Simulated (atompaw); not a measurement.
# Nickel: generating and testing a PAW (atompaw) potential

Task: generate the file, and judge it by its logarithmic derivatives, its ghosts and its cutoff.

Program: atompaw 4.2.0.5. Reference atom: PBE, scalar-relativistic, spherical and spin-unpolarised. All values are calculated.

### 1 The atom and the settings

Typed settings, in words:

| Property | Result |
| --- | --- |
| element | nickel (Ni, Z = 28) |
| type | PAW |
| frozen core | [Ar] |
| valence charge | 10 |
| reference configuration | 3d8 4s2 4p0 |
| partial waves | 4s (bound): rc 2.50 bohr; 4s channel at 1.15 Ry: rc 2.50 bohr; 4p (bound, empty): rc 3.00 bohr; 4p channel at 0.4 Ry: rc 3.00 bohr; 3d (bound): rc 1.10 bohr; 3d channel at 0.05 Ry: rc 1.10 bohr |
| local potential | troulliermartins scheme with l = 3 at 1 Ry, radius 2.60 bohr |
| core correction | smooth core density matched at 2.75 bohr |
| augmentation charge | besselshape compensation charge, radius 3.00 bohr; PAW radius 3.00 bohr; waves and projectors: custom polynom2 7 10 vanderbiltortho |

### 2 Generation

File Ni.input:

```
Ni 28
GGA-PBE scalarrelativistic loggrid 1500 logderivrange -3 5 201
4 4 3 0 0 0
4 1 0
3 2 8
0 0 0
c
c
c
v
c
c
v
v
2
3.00 3.00 2.60 2.75
y
1.15
n
y
0.4
n
y
0.05
n
custom polynom2 7 10 vanderbiltortho besselshape
3 1 troulliermartins
2.50
2.50
3.00
3.00
1.10
1.10
PWSCFOUT
UPFDX 0.0125d0 UPFXMIN -7.d0 UPFZMESH 28.d0
END
```

Started as:

```bash
$ atompaw < Ni.input > Ni.log
```

What the program wrote to the file Ni (summary file):

```text
 Completed calculations for Ni (AE)

 Exchange-correlation type: GGA, Perdew-Burke-Ernzerhof

 Radial integration grid is logarithmic 
 r0 =   2.9784097E-04 h =   8.3395472E-03   n =      1500 rmax =   8.0000000E+01

 Scalar relativistic calculation

 AEatom converged in  44 iterations
   nz     =  28.00
   delta  =       6.976683904586E-17

 All Electron Orbital energies:         
  n  l      occupancy      energy
  1  0      2.0000000E+00 -6.0358607E+02
  2  0      2.0000000E+00 -7.2163318E+01
  3  0      2.0000000E+00 -8.1627107E+00
  4  0      2.0000000E+00 -4.1475541E-01
  2  1      6.0000000E+00 -6.2083048E+01
  3  1      6.0000000E+00 -5.2469208E+00
  4  1      0.0000000E+00 -9.0035740E-02
  3  2      8.0000000E+00 -6.5223644E-01

 Total energy
   Total                    :    -3041.07438344092498

 ---
 Completed calculations for Ni (SC)

 Exchange-correlation type: GGA, Perdew-Burke-Ernzerhof

 Radial integration grid is logarithmic 
 r0 =   2.9784097E-04 h =   8.3395472E-03   n =      1500 rmax =   8.0000000E+01

 Scalar relativistic calculation

 SCatom converged in   2 iterations
   nz     =  28.00
   delta  =       7.443114027804E-17

 Valence Electron Orbital energies:         
  n  l      occupancy      energy
   4  0      2.0000000E+00 -4.1475541E-01
   4  1      0.0000000E+00 -9.0035740E-02
   3  2      8.0000000E+00 -6.5223644E-01

 Total energy
   Total                    :    -3041.07438344444563
   Valence                  :     -185.18230023574358

 PAW parameters: 
       lmax =            2
         rc =    3.0176839140733493     
        irc =         1107
   rc_shape =    3.0176839140733493     
    rc_vloc =    2.6187635682782640     
    rc_core =    2.7531483732900908     
   Vloc: Norm-conserving Troullier-Martins with l= 3;e=   1.0000E+00
   Projector type: improved polynomial pseudization + Vanderbilt ortho.
   Bessel compensation charge shape zeroed at rc

 Number of basis functions     6
 No.   n  nodes  l      Energy         Cp coeff         Occ
  1    4    3    0   -0.4147554E+00  0.3208555E+02  0.2000000E+01
  2  999    4    0    0.1150000E+01  0.2970823E+01  0.0000000E+00
  3    4    2    1   -0.9003574E-01  0.1902164E+03  0.0000000E+00
  4  999    3    1    0.4000000E+00  0.1743273E+02  0.0000000E+00
  5    3    0    2   -0.6522364E+00  0.6384926E+02  0.8000000E+01
  6  999    1    2    0.5000000E-01  0.1874298E+03  0.0000000E+00

 Eigenvalues of overlap operator (in the basis of projectors):
    1        3.25391471E-01
    2        5.39021044E-01
    3        4.12162023E+01
    4        6.05198595E+01
    5        1.10697248E+03
    6        2.90704384E+03

 Orbital leakage outside PAW augmentation regions
   orb  is_core?  %out_of_sphere
   1 0    T           0.00
   2 0    T           0.00
   3 0    T           0.00
   4 0    F          36.13
   2 1    T          -0.00
   3 1    T           0.00
   4 1    F          72.39
   3 2    F           1.20

 Summary of PAW energies
   Total valence energy     :   -185.18230178400518
   Smooth energy            :     19.21349857705123
   One center               :   -204.39580036105642
   Smooth kinetic           :     29.73473929893132
   Vloc energy              :     -6.21323619615581
   Smooth exch-corr         :     -4.94985490946422
   One-center xc            :   -121.50454012259206
```

Run time: 5.7 s. Hardware: 1 thread of Intel Xeon 6975P-C, shared host.

Partial waves on a coarse radial grid (AE all-electron, PS pseudo):

```csv
r (bohr),4s AE,4s PS,3d AE,3d PS
0.115,0.1196,0.0365,0.1273,0.0092
0.231,0.1087,0.0734,0.4501,0.0478
0.346,-0.0984,0.1105,0.7333,0.0832
0.462,-0.2432,0.1484,0.9061,0.1289
0.577,-0.2729,0.1866,0.9756,0.2649
0.692,-0.2175,0.2255,0.9747,0.4396
0.808,-0.1145,0.2654,0.9327,0.5173
0.923,0.0054,0.3056,0.8709,0.6331
1.038,0.1254,0.3462,0.8013,0.7860
1.154,0.2369,0.3872,0.7303,0.7303
1.269,0.3338,0.4276,0.6625,0.6625
1.385,0.4162,0.4673,0.5987,0.5987
1.500,0.4830,0.5051,0.5407,0.5407
1.615,0.5361,0.5402,0.4879,0.4879
1.731,0.5770,0.5721,0.4399,0.4399
1.846,0.6067,0.5990,0.3970,0.3970
1.962,0.6271,0.6203,0.3581,0.3581
2.077,0.6392,0.6349,0.3235,0.3235
2.192,0.6444,0.6425,0.2923,0.2923
2.308,0.6438,0.6434,0.2641,0.2641
2.423,0.6383,0.6383,0.2389,0.2389
2.538,0.6289,0.6289,0.2162,0.2162
2.654,0.6160,0.6160,0.1956,0.1956
2.769,0.6006,0.6006,0.1771,0.1771
2.885,0.5830,0.5830,0.1603,0.1603
3.000,0.5640,0.5640,0.1452,0.1452
```

### 3 Scattering by logarithmic derivatives

Taken from the files of the generation run. The phase is arctan(r·u′/u) with u = r·R, unwrapped, with energies in Ry. A pole is an energy at which the radial function vanishes at the test radius. The pseudo phase is shifted by a multiple of π to meet the all-electron one at the reference energy. Levels narrower than the energy grid can be missing from the poles. The last column is the largest difference on the grid between −1 and +1 Ry.

| channel | radius (bohr) | reference (Ry) | poles AE | poles PS | window around the reference with phases within 0.05 rad (Ry) | largest difference near zero (rad) |
| --- | --- | --- | --- | --- | --- | --- |
| s | 3.02 | -0.41 | 0.43 | 0.43, 4.84 | below 2.7 | 0.000 |
| p | 3.02 | -0.09 | 1.27 | 1.26 | below 2.8 | 0.000 |
| d | 3.02 | -0.65 | -0.61, 2.81 | -0.61, 2.83 | below 4.5 | 0.001 |

Phases (rad) along the scan:

```csv
E (Ry),d AE,d PS,p AE,p PS
-3.00,1.385,1.385,1.367,1.367
-2.52,1.369,1.369,1.346,1.345
-2.04,1.348,1.348,1.316,1.315
-1.56,1.317,1.317,1.270,1.269
-1.08,1.257,1.257,1.188,1.188
-0.60,-1.623,-1.623,0.996,0.996
-0.12,-1.928,-1.928,0.217,0.217
0.36,-2.126,-2.126,-1.121,-1.121
0.84,-2.723,-2.722,-1.453,-1.454
1.32,-3.997,-3.994,-1.582,-1.582
1.80,-4.457,-4.454,-1.667,-1.669
2.28,-4.617,-4.615,-1.752,-1.760
2.76,-4.706,-4.702,-1.879,-1.916
3.24,-4.772,-4.767,-2.183,-2.482
3.72,-4.841,-4.830,-3.333,-4.127
4.20,-4.936,-4.912,-4.242,-4.521
4.68,-5.137,-5.061,-4.476,-4.652
```

### 4 Plane-wave convergence, by spherical Bessel functions

This step uses the generator's waves and projectors in a separate script. Basis: spherical Bessel functions vanishing at 20 bohr, q² up to the cutoff; potential fixed at the reference.

Even at 400 Ry an occupied level stays 48 mRy from its reference, so no cutoffs are read. The ghost test is not conclusive.

### 5 Results

```
                                                quantity                     value
                                                 cutoffs            not determined
                                            bound ghosts            not determined
largest phase difference near zero energy, channels read                 0.001 rad
         lowest eigenvalue of the overlap (Bessel basis)                 0.866 (s)
        share of valence orbitals outside the PAW sphere  4s 36 %, 4p 72 %, 3d 1 %
                                                UPF file                   written
```

Even at 400 Ry an occupied level stays 48 mRy from its reference, so no cutoffs are read. Ghosts could not be judged. Near zero energy the phases of the channels with partial waves agree within 0.001 rad.
